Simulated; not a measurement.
# VHgO3: a trial structure relaxed, part 2 of 4

Where does VHgO3 go from the start given, hexagonal perovskite (2H) type (P6_3/mmc, No. 194)?

DFT PBE, scalar-relativistic, plane waves, PAW. Earlier steps stand in the parts before.

## 3. Rough relaxation on the coarse mesh

The input, input.yaml:

```yaml
crystal:
  lattice:
    - [5.857574377, 0.0, 0.0]
    - [-2.9287871885, 5.072808215, 0.0]
    - [0.0, 0.0, 5.004428553]
  atoms:
    - { symbol: V, position: [0.3333333333, 0.6666666667, 0.75], spin: 3.31 }
    - { symbol: V, position: [0.6666666667, 0.3333333333, 0.25], spin: 3.31 }
    - { symbol: Hg, position: [0.0, 0.0, 0.5], spin: -0.17 }
    - { symbol: Hg, position: [0.0, 0.0, 0.0], spin: -0.17 }
    - { symbol: O, position: [0.146, 0.2919999999, 0.25], spin: -0.16 }
    - { symbol: O, position: [0.854, 0.146, 0.75], spin: -0.16 }
    - { symbol: O, position: [0.854, 0.7080000001, 0.75], spin: -0.16 }
    - { symbol: O, position: [0.146, 0.854, 0.25], spin: -0.16 }
    - { symbol: O, position: [0.7080000001, 0.854, 0.25], spin: -0.16 }
    - { symbol: O, position: [0.2919999999, 0.146, 0.75], spin: -0.16 }
basis:
  ecutwfc: 420
kpoints:
  mp_grid: { grid: [3, 3, 4] }
hamiltonian:
  xc: pbe
scf:
  occupations: { method: gaussian, width: 0.1 }
  lower_state_search: "off"
output:
  forces: true
  stress: true
  eigenvalues: true
  populations: true
magnetization:
  spin_polarized: true
relax:
  adjacent_minimum: "off"
  f_tol: 0.04
  max_steps: 70
  cell: { stress_tol: 0.4 }
```

Command:

```console
$ dft run input.yaml --threads 1 --pin off --max-ram 2560MiB --backend cpu --events-out ev --progress --plain --runs-dir out
```

Standard output:

```text
Warning: RAYON_NUM_THREADS=1 ignored (pool sized by the plan → 1); use --threads N
Engine: dft, x86_64-unknown-linux-gnu
Pseudopotentials: kind: paw
Pseudopotential: V, paw, valence charge 13, recommended cutoff 420 eV (normal), V.paw
Pseudopotential: Hg, paw, valence charge 20, recommended cutoff 420 eV (normal), Hg.paw
Pseudopotential: O, paw, valence charge 6, recommended cutoff 420 eV (normal), O.paw
Functional definition: PBE
  parameter kappa = 0.804
  parameter beta = 0.06672455060314922
  exchange = pbe_x(kappa = kappa, mu = beta*pi^2/3)
  correlation = pbe_c(beta = beta)
Crystal: 10 atoms, lattice volume = 148.703 Å³
Basis set: ecut = 420 eV, 2885 PW (Γ), exchange–correlation on 80×80×72 points (8 copies of the dense FFT grid, shifted against one another)
Bands: 66, of which v1, the nominal top of the filled ones, is band 51 counted from 1 (50 counted from 0)
Symmetry: 24 space group operations
Space group: P63/mmc (ITA 194), of the structure as read, at distance tolerance 5.3e-5 Å
Magnetic group: BNS 194.263 (UNI 1493), of the structure as read, at distance tolerance 5.3e-5 Å
k-points: 9 of 36
Non-local potential: V, projectors of the file, l = 0: 3, l = 1: 2, l = 2: 3, l = 3: 1
Non-local potential: Hg, projectors of the file, l = 0: 3, l = 1: 2, l = 2: 2, l = 3: 1
Non-local potential: O, projectors of the file, l = 0: 2, l = 1: 2, l = 2: 1
PAW form: soft (Blöchl's): semilocal exchange-correlation on the pseudo side does not see the compensation charge
PAW one-centre angular grid: V, 590 points (default); XC on 64 Gauss nodes
PAW one-centre angular grid: Hg, 590 points (default); XC on 64 Gauss nodes
PAW one-centre angular grid: O, 110 points (default); XC on 64 Gauss nodes
Initial density: superposition of atomic densities (chi_scale 0.1, normalization cell, long waves kept (reshape's long-wave potential 0.02 eV rms))
Starting moments: Σ|m| = 7.92 μB on 10 of 10 sites
Initial wavefunctions: pseudopotential atomic-orbital guess
Functional: x = pbe(κ = 0.804, μ = 0.2195149727645171), c = pbe(β = 0.06672455060314922)
SCF iter   1: F=—  HF=-36845.002962 eV  |F-HF|=—  |Δ(HF+E_count)|=         —  Δρ=1.53e-1 (↑1.53e-1 ↓9.20e-2)  dr2=1.28e2  dr2_m=2.71e0  M=9.421 μB ∫|m|=9.421 μB  β_m=0.30  ethr=3.10e-3  ⟨swp⟩=5.4  Hψ=4046  notcnv=0  defer=4
preconditioner: auto → Kerker (q_TF=auto, 2.562 Å⁻¹)  [metal: Δε(μ)=0.064 eV  Ē_g=9.298 eV  σ=0.100 eV  W_gap=0.33  n_scr=46 (ndim 8)  ℏωp=25.5 eV  f_vac=0.008  D(μ)=8.22/eV (n_scr^D=70)]
spin=Collinear: Kerker preconditioning applied to the charge; magnetization (m = ρ↑ − ρ↓) channel mixes plain (no charge-response kernel on spin).
SCF iter   2: F=—  HF=-36828.674040 eV  |F-HF|=—  |Δ(HF+E_count)|=    1.63e1  Δρ=3.44e-2 (↑3.44e-2 ↓2.81e-2)  dr2=5.10e0  dr2_m=3.84e-1  M=7.356 μB ∫|m|=8.061 μB  β_m=0.30  ethr=3.10e-3  ⟨swp⟩=3.1  Hψ=2576  notcnv=0  defer=74
SCF iter   3: F=—  HF=-36828.528366 eV  |F-HF|=—  |Δ(HF+E_count)|=   1.46e-1  Δρ=8.17e-2 (↑8.17e-2 ↓3.67e-2)  dr2=1.25e1  dr2_m=3.03e0  M=4.012 μB ∫|m|=6.536 μB  β_m=0.30  ethr=3.10e-3  ⟨swp⟩=2.2  Hψ=1424  notcnv=0  defer=78
SCF iter   4: F=—  HF=-36832.708854 eV  |F-HF|=—  |Δ(HF+E_count)|=    4.18e0  Δρ=1.15e-1 (↑1.15e-1 ↓4.64e-2)  dr2=5.22e1  dr2_m=3.51e0  M=10.000 μB ∫|m|=10.000 μB  β_m=0.30  ethr=3.10e-3  ⟨swp⟩=2.8  Hψ=2344  notcnv=0  defer=73
SCF iter   5: F=—  HF=-36828.675492 eV  |F-HF|=—  |Δ(HF+E_count)|=    4.03e0  Δρ=4.60e-2 (↑4.60e-2 ↓3.25e-2)  dr2=1.46e1  dr2_m=3.57e-1  M=8.833 μB ∫|m|=8.880 μB  β_m=0.30  ethr=3.10e-3  ⟨swp⟩=2.6  Hψ=1697  notcnv=0  defer=90
SCF iter   6: F=—  HF=-36828.302285 eV  |F-HF|=—  |Δ(HF+E_count)|=   3.73e-1  Δρ=2.11e-2 (↑1.46e-2 ↓2.11e-2)  dr2=3.36e0  dr2_m=6.68e-2  M=7.623 μB ∫|m|=7.988 μB  β_m=0.30  ethr=3.10e-3  ⟨swp⟩=1.8  Hψ=1386  notcnv=0  defer=91
Mixer restart at iter 6: flushing history
spin-set hold released at iteration 6 (site moments contracting): the magnetisation degrees of freedom join the quasi-Newton model from the next iteration; the mixer history was flushed
SCF iter   7: F=—  HF=-36829.030947 eV  |F-HF|=—  |Δ(HF+E_count)|=   7.29e-1  Δρ=1.12e-1 (↑1.12e-1 ↓4.19e-2)  dr2=3.23e1  dr2_m=5.34e0  M=3.041 μB ∫|m|=5.408 μB  β_m=0.07  ethr=3.10e-3  ⟨swp⟩=2.2  Hψ=1287  notcnv=0  defer=106  recentre
SCF iter   8: F=—  HF=-36828.281867 eV  |F-HF|=—  |Δ(HF+E_count)|=   7.49e-1  Δρ=1.81e-2 (↑1.02e-2 ↓1.81e-2)  dr2=1.69e0  dr2_m=1.07e-1  M=7.275 μB ∫|m|=7.784 μB  β_m=0.01  ethr=3.10e-3  ⟨swp⟩=2.2  Hψ=1431  notcnv=0  defer=69
SCF iter   9: F=—  HF=-36828.260912 eV  |F-HF|=—  |Δ(HF+E_count)|=   2.10e-2  Δρ=1.53e-2 (↑1.52e-2 ↓1.53e-2)  dr2=2.00e-1  dr2_m=2.86e-1  M=6.705 μB ∫|m|=7.487 μB  β_m=0.04  ethr=1.66e-3  ⟨swp⟩=1.0  Hψ=1176  notcnv=0  defer=83
SCF iter  10: F=—  HF=-36828.331354 eV  |F-HF|=—  |Δ(HF+E_count)|=   7.04e-2  Δρ=2.45e-2 (↑2.45e-2 ↓1.32e-2)  dr2=3.55e-1  dr2_m=4.51e-1  M=6.029 μB ∫|m|=7.215 μB  β_m=0.07  ethr=1.96e-4  ⟨swp⟩=1.5  Hψ=1178  notcnv=0  defer=84
SCF iter  11: F=—  HF=-36828.427281 eV  |F-HF|=—  |Δ(HF+E_count)|=   9.59e-2  Δρ=1.06e-2 (↑1.06e-2 ↓7.27e-3)  dr2=7.13e-2  dr2_m=7.72e-2  M=6.314 μB ∫|m|=7.384 μB  β_m=0.30  ethr=1.96e-4  ⟨swp⟩=2.3  Hψ=1796  notcnv=0  defer=83
SCF iter  12: F=—  HF=-36828.477232 eV  |F-HF|=—  |Δ(HF+E_count)|=   5.00e-2  Δρ=1.88e-2 (↑1.88e-2 ↓1.19e-2)  dr2=1.40e0  dr2_m=1.51e-1  M=5.323 μB ∫|m|=7.138 μB  β_m=0.33  ethr=6.99e-5  ⟨swp⟩=2.0  Hψ=1708  notcnv=0  defer=80  recentre
SCF iter  13: F=—  HF=-36828.445887 eV  |F-HF|=—  |Δ(HF+E_count)|=   3.13e-2  Δρ=3.74e-3 (↑3.74e-3 ↓3.16e-3)  dr2=2.92e-2  dr2_m=1.10e-2  M=5.976 μB ∫|m|=7.449 μB  β_m=0.65  ethr=6.99e-5  ⟨swp⟩=1.9  Hψ=1243  notcnv=0  defer=80
SCF iter  14: F=—  HF=-36828.449406 eV  |F-HF|=—  |Δ(HF+E_count)|=   3.52e-3  Δρ=3.41e-3 (↑3.41e-3 ↓2.68e-3)  dr2=2.05e-2  dr2_m=8.65e-3  M=5.867 μB ∫|m|=7.557 μB  β_m=0.67  ethr=2.86e-5  ⟨swp⟩=1.1  Hψ=1158  notcnv=0  defer=86
SCF iter  15: F=—  HF=-36828.452272 eV  |F-HF|=—  |Δ(HF+E_count)|=   2.87e-3  Δρ=2.11e-3 (↑2.11e-3 ↓2.11e-3)  dr2=1.19e-2  dr2_m=4.16e-3  M=5.790 μB ∫|m|=7.648 μB  β_m=0.84  ethr=2.01e-5  ⟨swp⟩=1.0  Hψ=1097  notcnv=0  defer=86
SCF iter  16: F=—  HF=-36828.454549 eV  |F-HF|=—  |Δ(HF+E_count)|=   2.28e-3  Δρ=2.27e-3 (↑2.27e-3 ↓1.52e-3)  dr2=1.49e-2  dr2_m=2.73e-3  M=5.607 μB ∫|m|=7.800 μB  β_m=0.92  ethr=1.17e-5  ⟨swp⟩=2.2  Hψ=1414  notcnv=0  defer=85
SCF iter  17: F=—  HF=-36828.454664 eV  |F-HF|=—  |Δ(HF+E_count)|=   1.14e-4  Δρ=1.87e-3 (↑1.87e-3 ↓1.03e-3)  dr2=1.18e-2  dr2_m=1.50e-3  M=5.566 μB ∫|m|=7.848 μB  β_m=0.96  ethr=1.17e-5  ⟨swp⟩=1.0  Hψ=1152  notcnv=0  defer=90
SCF iter  18: F=—  HF=-36828.454467 eV  |F-HF|=—  |Δ(HF+E_count)|=   1.97e-4  Δρ=7.02e-4 (↑7.02e-4 ↓3.49e-4)  dr2=1.53e-3  dr2_m=2.02e-4  M=5.662 μB ∫|m|=7.896 μB  β_m=0.98  ethr=1.16e-5  ⟨swp⟩=1.0  Hψ=1098  notcnv=0  defer=90
SCF iter  19: F=—  HF=-36828.454468 eV  |F-HF|=—  |Δ(HF+E_count)|=   9.22e-7  Δρ=3.43e-4 (↑3.43e-4 ↓1.66e-4)  dr2=4.31e-4  dr2_m=4.16e-5  M=5.660 μB ∫|m|=7.884 μB  β_m=0.99  ethr=1.50e-6  ⟨swp⟩=1.0  Hψ=1098  notcnv=0  defer=90
SCF iter  20: F=—  HF=-36828.454467 eV  |F-HF|=—  |Δ(HF+E_count)|=   5.50e-7  Δρ=7.17e-5 (↑7.17e-5 ↓2.86e-5)  dr2=1.29e-5  dr2_m=1.55e-6  M=5.646 μB ∫|m|=7.881 μB  β_m=0.82  ethr=4.23e-7  ⟨swp⟩=1.0  Hψ=1098  notcnv=0  defer=90
SCF iter  21: F=—  HF=-36828.454408 eV  |F-HF|=—  |Δ(HF+E_count)|=   5.88e-5  Δρ=1.65e-5 (↑1.65e-5 ↓7.68e-6)  dr2=8.67e-7  dr2_m=8.35e-8  M=5.642 μB ∫|m|=7.883 μB  β_m=0.75  ethr=1.27e-8  ⟨swp⟩=2.3  Hψ=1650  notcnv=0  defer=90
SCF iter  22: F=—  HF=-36828.454408 eV  |F-HF|=—  |Δ(HF+E_count)|=   6.30e-8  Δρ=1.20e-5 (↑1.20e-5 ↓6.07e-6)  dr2=4.87e-7  dr2_m=5.13e-8  M=5.641 μB ∫|m|=7.883 μB  β_m=0.88  ethr=8.50e-10  ⟨swp⟩=2.0  Hψ=1188  notcnv=0  defer=90
SCF iter  23: F=-36828.454408 eV  HF=-36828.454408 eV  |F-HF|=3.26e-8  |Δ(HF+E_count)|=   4.23e-8  Δρ=4.36e-6 (↑4.36e-6 ↓2.22e-6)  dr2=5.45e-8  dr2_m=6.33e-9  M=5.641 μB ∫|m|=7.883 μB  ethr=9.80e-11  ⟨swp⟩=9.5  Hψ=4421  notcnv=0
SCF 1 converged in 23 iterations: F = -36828.454408 eV  dr2 = 5.45e-8
relax step   1: F+E_penalty+E_count = -36828.45440845 eV  Δ(F+E_penalty+E_count) = +0.000e0 eV  max|allowed force component| = 6.543e0 eV/Å  Δτ_max = 0.0000 Å  P = +32.899 GPa  Ω = 148.703 Å³  (23 SCF iters, dr2 threshold 1.00e-7 eV, accepted)
[... from here on, the SCF cycles and remarks between the steps are left out, and one step in 5 is shown ...]
relax step   2: F+E_penalty+E_count = -36833.36540982 eV  Δ(F+E_penalty+E_count) = -4.911e0 eV  max|allowed force component| = 3.296e0 eV/Å  Δτ_max = 0.1087 Å  P = +10.245 GPa  Ω = 153.894 Å³  energy of the carried Pulay correction = -1.602e-2 eV  (14 SCF iters, dr2 threshold 1.00e-6 eV, accepted)
relax step   5: F+E_penalty+E_count = -36837.72327549 eV  Δ(F+E_penalty+E_count) = -3.545e-1 eV  max|allowed force component| = 1.146e-1 eV/Å  Δτ_max = 0.0086 Å  P = +1.525 GPa  Ω = 132.372 Å³  energy of the carried Pulay correction = +5.428e-2 eV  (10 SCF iters, dr2 threshold 1.00e-6 eV, accepted)
relax step  10: F+E_penalty+E_count = -36838.61977336 eV  Δ(F+E_penalty+E_count) = -6.037e-1 eV  max|allowed force component| = 3.986e-2 eV/Å  Δτ_max = 0.0000 Å  P = +4.717 GPa  Ω = 130.629 Å³  stress off target by 1.34e1 GPa  SCF on the basis re-selected at this cell (its energy is not comparable with the rows above)  (10 SCF iters)
relax step  15: F+E_penalty+E_count = -36840.02692000 eV  Δ(F+E_penalty+E_count) = -1.225e-1 eV  max|allowed force component| = 6.726e-2 eV/Å  Δτ_max = 0.0019 Å  P = +1.782 GPa  Ω = 129.448 Å³  energy of the carried Pulay correction = +6.094e-3 eV  (13 SCF iters, dr2 threshold 1.00e-6 eV, accepted)
relax step  20: F+E_penalty+E_count = -36840.90734752 eV  Δ(F+E_penalty+E_count) = -2.024e-1 eV  max|allowed force component| = 7.064e-2 eV/Å  Δτ_max = 0.0060 Å  P = +1.415 GPa  Ω = 133.078 Å³  energy of the carried Pulay correction = -1.025e-2 eV  (11 SCF iters, dr2 threshold 1.00e-6 eV, accepted)
relax step  25: F+E_penalty+E_count = -36841.13996478 eV  Δ(F+E_penalty+E_count) = -2.909e-2 eV  max|allowed force component| = 8.779e-3 eV/Å  Δτ_max = 0.0068 Å  P = -0.109 GPa  Ω = 135.492 Å³  energy of the carried Pulay correction = -2.295e-2 eV  (12 SCF iters, dr2 threshold 1.00e-6 eV, accepted)
relax step  30: F+E_penalty+E_count = -36841.56371924 eV  Δ(F+E_penalty+E_count) = -6.763e-2 eV  max|allowed force component| = 3.197e-2 eV/Å  Δτ_max = 0.0046 Å  P = +2.002 GPa  Ω = 137.105 Å³  energy of the carried Pulay correction = -4.506e-3 eV  (7 SCF iters, dr2 threshold 1.00e-6 eV, accepted)
relax step  35: F+E_penalty+E_count = -36841.92914871 eV  Δ(F+E_penalty+E_count) = -6.848e-2 eV  max|allowed force component| = 9.954e-3 eV/Å  Δτ_max = 0.0103 Å  P = +0.660 GPa  Ω = 146.422 Å³  energy of the carried Pulay correction = -5.408e-2 eV  (12 SCF iters, dr2 threshold 1.00e-6 eV, accepted)
relax step  40: F+E_penalty+E_count = -36842.62907999 eV  Δ(F+E_penalty+E_count) = -1.620e-1 eV  max|allowed force component| = 6.472e-4 eV/Å  Δτ_max = 0.0018 Å  P = +2.293 GPa  Ω = 152.394 Å³  energy of the carried Pulay correction = -1.108e-2 eV  (8 SCF iters, dr2 threshold 1.00e-6 eV, accepted)
relax step  45: F+E_penalty+E_count = -36842.96184316 eV  Δ(F+E_penalty+E_count) = +6.028e-4 eV  max|allowed force component| = 1.615e-4 eV/Å  Δτ_max = 0.0002 Å  P = +0.006 GPa  Ω = 165.363 Å³  energy of the carried Pulay correction = -5.468e-2 eV  (6 SCF iters, dr2 threshold 1.00e-6 eV, accepted)
relax step  50: F+E_penalty+E_count = -36843.26759977 eV  Δ(F+E_penalty+E_count) = +6.526e-3 eV  max|allowed force component| = 9.685e-3 eV/Å  Δτ_max = 0.0002 Å  P = +0.013 GPa  Ω = 179.264 Å³  energy of the carried Pulay correction = -5.883e-2 eV  (7 SCF iters, dr2 threshold 1.00e-6 eV, accepted)
relax step  55: F+E_penalty+E_count = -36843.41159780 eV  Δ(F+E_penalty+E_count) = -4.124e-2 eV  max|allowed force component| = 1.842e-3 eV/Å  Δτ_max = 0.0000 Å  P = +0.141 GPa  Ω = 188.146 Å³  stress off target by 4.59e-1 GPa  SCF on the basis re-selected at this cell (its energy is not comparable with the rows above)  (7 SCF iters)
relax step  58: F+E_penalty+E_count = -36843.42178068 eV  Δ(F+E_penalty+E_count) = -1.789e-2 eV  max|allowed force component| = 3.692e-4 eV/Å  Δτ_max = 0.0000 Å  P = +0.050 GPa  Ω = 193.195 Å³  stress off target by 1.85e-1 GPa  SCF on the basis re-selected at this cell (its energy is not comparable with the rows above)  (6 SCF iters)
[... 1 line left out ...]
SCF converged after 6 iterations
Magnetization: 2.4359 μB (52.2179 up, 49.7821 down)
Absolute magnetization: 3.6295 μB (∫|ρ↑−ρ↓|, with the PAW one-centre terms)
Spin contamination: 0.1337 ħ² per cell (⟨S²⟩ above its minimum at these occupations)
Per-site moments (μB) at R_I (Å): [(1.0462937648689592, 0.8308137863333083), (1.046293764868959, 0.8308137863333079), (0.02123291998108458, 1.4967742919869995), (0.02123291998108503, 1.4967742919869995), (-0.0937666758385045, 0.8305549989541389), (-0.09376667583850468, 0.8305549989541391), (-0.09376667583850466, 0.8305549989541396), (-0.09376667583850484, 0.8305549989541391), (-0.09376667583850469, 0.8305549989541389), (-0.0937666758385046, 0.8305549989541391)]
Free energy (F): -36843.421781 eV
Harris-Foulkes:  -36843.421781 eV  (|F-HF|=1.68e-9)
Internal energy: -36843.412566 eV  (E = F + TS)
E sigma→0 (E₀):  -36843.417173 eV
Entropy (-TS):   -0.009215 eV (-0.921 meV/atom)
Fermi energy:    5.607920 eV
--- Per-component energies (eV) ---
  E_band       = -1816.861269
  E_kinetic    = 2908.102354
  E_local      = -13275.989113  (includes V_loc(G=0)·N_el)
  E_nonlocal   = 340.393746
  E_hartree    = 5551.793497
  E_xc         = -1134.970566
  E_vxc        = -1406.786297  (∫ρ·V_xc dr)
  E_paw        = -23055.589694  (= ΣΔE_a)
  E_vpaw       = -1486.182333  (= ΣTr[D̂ρ^β])
  E_aug_tail   = 0.016499  (compensation charges beyond the density's cutoff)
  E_ewald      = -8177.169290
  E_smearing   = -0.009215  (= −TS)
  E_closure    = 0.000000  (closes the sum)
  Σ components = -36843.421781   (vs F -36843.421781, Δ=0.00e0)
--- Forces (eV/Å), atoms counted from 1 ---
  atom   1  V     -0.00000000     0.00000000     0.00000000
  atom   2  V     -0.00000000    -0.00000000     0.00000000
  atom   3  Hg    -0.00000000     0.00000000     0.00000000
  atom   4  Hg    -0.00000000     0.00000000     0.00000000
  atom   5  O     -0.00000000     0.00036921     0.00000000
  atom   6  O     -0.00031975     0.00018461     0.00000000
  atom   7  O      0.00000000    -0.00036921     0.00000000
  atom   8  O      0.00031975    -0.00018461     0.00000000
  atom   9  O     -0.00031975    -0.00018461     0.00000000
  atom  10  O      0.00031975     0.00018461     0.00000000
  max |Σ_I F_I| component: 1.03e-18 eV/Å
--- Stress (GPa, compression-positive) ---
       -0.016784       0.000000       0.000000
        0.000000      -0.016784       0.000000
        0.000000       0.000000       0.184851
  P = ⅓ Tr σ = 0.0504 GPa (0.504 kbar)
--- Band table (eV; the first three rows and the last of 18) ---
[... 4 lines left out ...]
--- Relaxed structure (50 steps of the walk, 48 accepted, 8 SCFs on fresh bases) ---
  F+E_penalty+E_count = -36843.42178068 eV   max|allowed force component| = 3.692e-4 eV/Å   (the final SCF, on the basis selected at the relaxed cell)
  cell:  # Å, volume = 193.1949 Å³
    - [4.028187989817709, 0.0, 0.0]
    - [-2.0140939949088543, 3.4885131304015067, 0.0]
    - [0.0, 0.0, 13.748190078956284]
  atoms:
    - { symbol: V, position: [0.3333333333333333, 0.6666666666666667, 0.75] }
    - { symbol: V, position: [0.6666666666666667, 0.3333333333333333, 0.25] }
    - { symbol: Hg, position: [-1.97818085760952e-18, -4.140983889300154e-21, 0.5] }
    - { symbol: Hg, position: [-1.9781808576095204e-18, -4.14098388930038e-21, 2.4428645786586754e-36] }
    - { symbol: O, position: [0.16671857840954724, 0.33343715681909447, 0.25] }
    - { symbol: O, position: [0.8332814215904523, 0.16671857840954724, 0.75] }
    - { symbol: O, position: [0.8332814215904529, 0.6665628431809058, 0.75] }
    - { symbol: O, position: [0.16671857840954685, 0.8332814215904522, 0.25] }
    - { symbol: O, position: [0.6665628431809052, 0.8332814215904522, 0.25] }
    - { symbol: O, position: [0.33343715681909447, 0.16671857840954724, 0.75] }
--- Löwdin populations: 10 sites ---
  site symbol       q [e]    m [muB]
     0      V     11.7116     1.5006
     1      V     11.7116     1.5006
     2     Hg     19.9208     0.0194
     3     Hg     19.9208     0.0194
     4      O      6.4137    -0.1049
     5      O      6.4137    -0.1049
     6      O      6.4137    -0.1049
     7      O      6.4137    -0.1049
     8      O      6.4137    -0.1049
     9      O      6.4137    -0.1049
  spilling = 0.002481 (of n_electrons = 102.000000)
```

Run time: 3.8 min. Hardware: 1 thread of AMD EPYC 9R45 (Zen 5), shared host; peak memory 0.66 GiB.

Relaxation path:

| step | energy from step 1 (eV/cell) | largest force component (eV/Å) | pressure (GPa) | volume (Å³) |
| --- | --- | --- | --- | --- |
| 1 | 0.0000 | 6.5434 | 32.90 | 148.70 |
| 2 | -4.9110 | 3.2957 | 10.25 | 153.89 |
| 3 | -7.7478 | 1.4939 | 3.08 | 142.61 |
| 4 | -8.9143 | 0.3558 | 3.35 | 132.56 |
| 5 | -9.2689 | 0.1146 | 1.52 | 132.37 |
| 6 | -9.4683 | 0.0707 | -1.25 | 133.87 |
| 7 | -9.5492 | 0.1350 | -0.71 | 130.13 |
| 8 | -9.5613 | 0.0441 | 0.10 | 130.63 |
| 9 | -9.5616 | 0.0022 | 0.01 | 130.63 |
| 10 | -10.1654 | 0.0399 | 4.72 | 130.63 |
| 11 | -10.5635 | 0.0590 | 4.28 | 130.67 |
| 12 | -10.8861 | 0.0278 | 1.86 | 132.49 |
| 13 | -11.2187 | 0.0117 | 2.81 | 130.68 |
| 14 | -11.4500 | 0.0349 | 0.94 | 131.58 |
| 15 | -11.5725 | 0.0673 | 1.78 | 129.45 |
| 16 | -11.5738 | 0.0006 | -0.55 | 131.30 |
| 17 | -11.5763 | 0.0312 | 0.07 | 130.86 |
| 18 | -12.0270 | 0.0465 | 3.75 | 130.86 |
| 19 | -12.2506 | 0.0481 | 3.08 | 131.62 |
| 20 | -12.4529 | 0.0706 | 1.42 | 133.08 |
| 21 | -12.6161 | 0.0559 | 2.77 | 132.10 |
| 22 | -12.6425 | 0.0344 | 1.81 | 133.28 |
| 23 | -11.2556 | 1.4427 | -11.30 | 152.88 |
| 24 | -12.6565 | 0.0069 | 0.23 | 135.12 |
| 25 | -12.6856 | 0.0088 | -0.11 | 135.49 |
| 26 | -12.7294 | 0.0433 | 0.60 | 135.23 |
| 27 | -12.7195 | 0.0289 | -0.26 | 136.27 |
| 28 | -12.7300 | 0.0191 | -0.08 | 135.97 |
| 29 | -13.0417 | 0.0026 | 2.37 | 135.97 |
| 30 | -13.1093 | 0.0320 | 2.00 | 137.11 |
| 31 | -13.1723 | 0.0221 | 0.98 | 139.35 |
| 32 | -13.2257 | 0.1233 | 0.44 | 141.41 |
| 33 | -13.3297 | 0.1230 | 2.28 | 141.14 |
| 34 | -13.4063 | 0.1688 | 2.00 | 143.22 |
| 35 | -13.4747 | 0.0100 | 0.66 | 146.42 |
| 36 | -13.5339 | 0.0156 | 2.11 | 146.45 |
| 37 | -13.4950 | 0.0422 | -1.98 | 152.00 |
| 38 | -13.5350 | 0.0002 | 0.06 | 149.20 |
| 39 | -14.0127 | 0.0046 | 3.06 | 149.20 |
| 40 | -14.1747 | 0.0006 | 2.29 | 152.39 |
| 41 | -14.3063 | 0.0128 | 2.05 | 155.03 |
| 42 | -14.4102 | 0.0001 | 1.46 | 158.13 |
| 43 | -14.4795 | 0.0136 | 0.96 | 161.12 |
| 44 | -14.5080 | 0.0002 | 0.27 | 164.29 |
| 45 | -14.5074 | 0.0002 | 0.01 | 165.36 |
| 46 | -14.7134 | 0.0011 | 1.61 | 165.36 |
| 47 | -14.7713 | 0.0011 | 1.16 | 168.92 |
| 48 | -14.8052 | 0.0024 | 0.58 | 172.67 |
| 49 | -14.8197 | 0.0031 | 0.34 | 175.95 |
| 50 | -14.8132 | 0.0097 | 0.01 | 179.26 |
| 51 | -14.9108 | 0.0099 | 0.36 | 179.26 |
| 52 | -14.9224 | 0.0025 | 0.25 | 182.59 |
| 53 | -14.9223 | 0.0023 | 0.12 | 185.94 |
| 54 | -14.9160 | 0.0017 | 0.01 | 188.15 |
| 55 | -14.9572 | 0.0018 | 0.14 | 188.15 |
| 56 | -14.9543 | 0.0009 | 0.05 | 191.39 |
| 57 | -14.9495 | 0.0004 | 0.00 | 193.19 |
| 58 | -14.9674 | 0.0004 | 0.05 | 193.19 |

Step 1 is the start. Steps 10, 18, 29, 39, 46, 51, 55, 58 each repeat the geometry before them on a plane-wave basis chosen anew, so the energy can jump there without any move. Steps 23, 27 were tried and not accepted. The walk judges its steps with a correction for the finite basis (Pulay term) that this column leaves out, so accepted steps can climb here and lower ones be refused.

|  | before | after | change |
| --- | --- | --- | --- |
| a (Å) | 5.858 | 4.028 | -31.2 % |
| b (Å) | 5.858 | 4.028 | -31.2 % |
| c (Å) | 5.004 | 13.748 | +174.7 % |
| volume (Å³/atom) | 14.87 | 19.32 | +29.9 % |
| shortest distance (Å) | 1.939 | 2.013 | +3.8 % |
| space group (0.01 Å) | P6_3/mmc | P6_3/mmc | same |

The end holds layers, chains or molecules that no bond joins, and this functional has no dispersion term, so the space between them comes out too large.

The run keeps the 24 symmetry operations of the start, so it could not have lowered the symmetry.

Site by site:

```
atom  moment in the atom's sphere (μB)  Löwdin electrons
  V1                              1.05             11.71
  V2                              1.05             11.71
 Hg3                              0.02             19.92
 Hg4                              0.02             19.92
  O5                             -0.09              6.41
  O6                             -0.09              6.41
  O7                             -0.09              6.41
  O8                             -0.09              6.41
  O9                             -0.09              6.41
 O10                             -0.09              6.41
```

The Löwdin counts miss 0.25 of the 102 electrons, which the atomic orbitals do not span, so they are no charges.

(Part 2 of 4 ends here.)
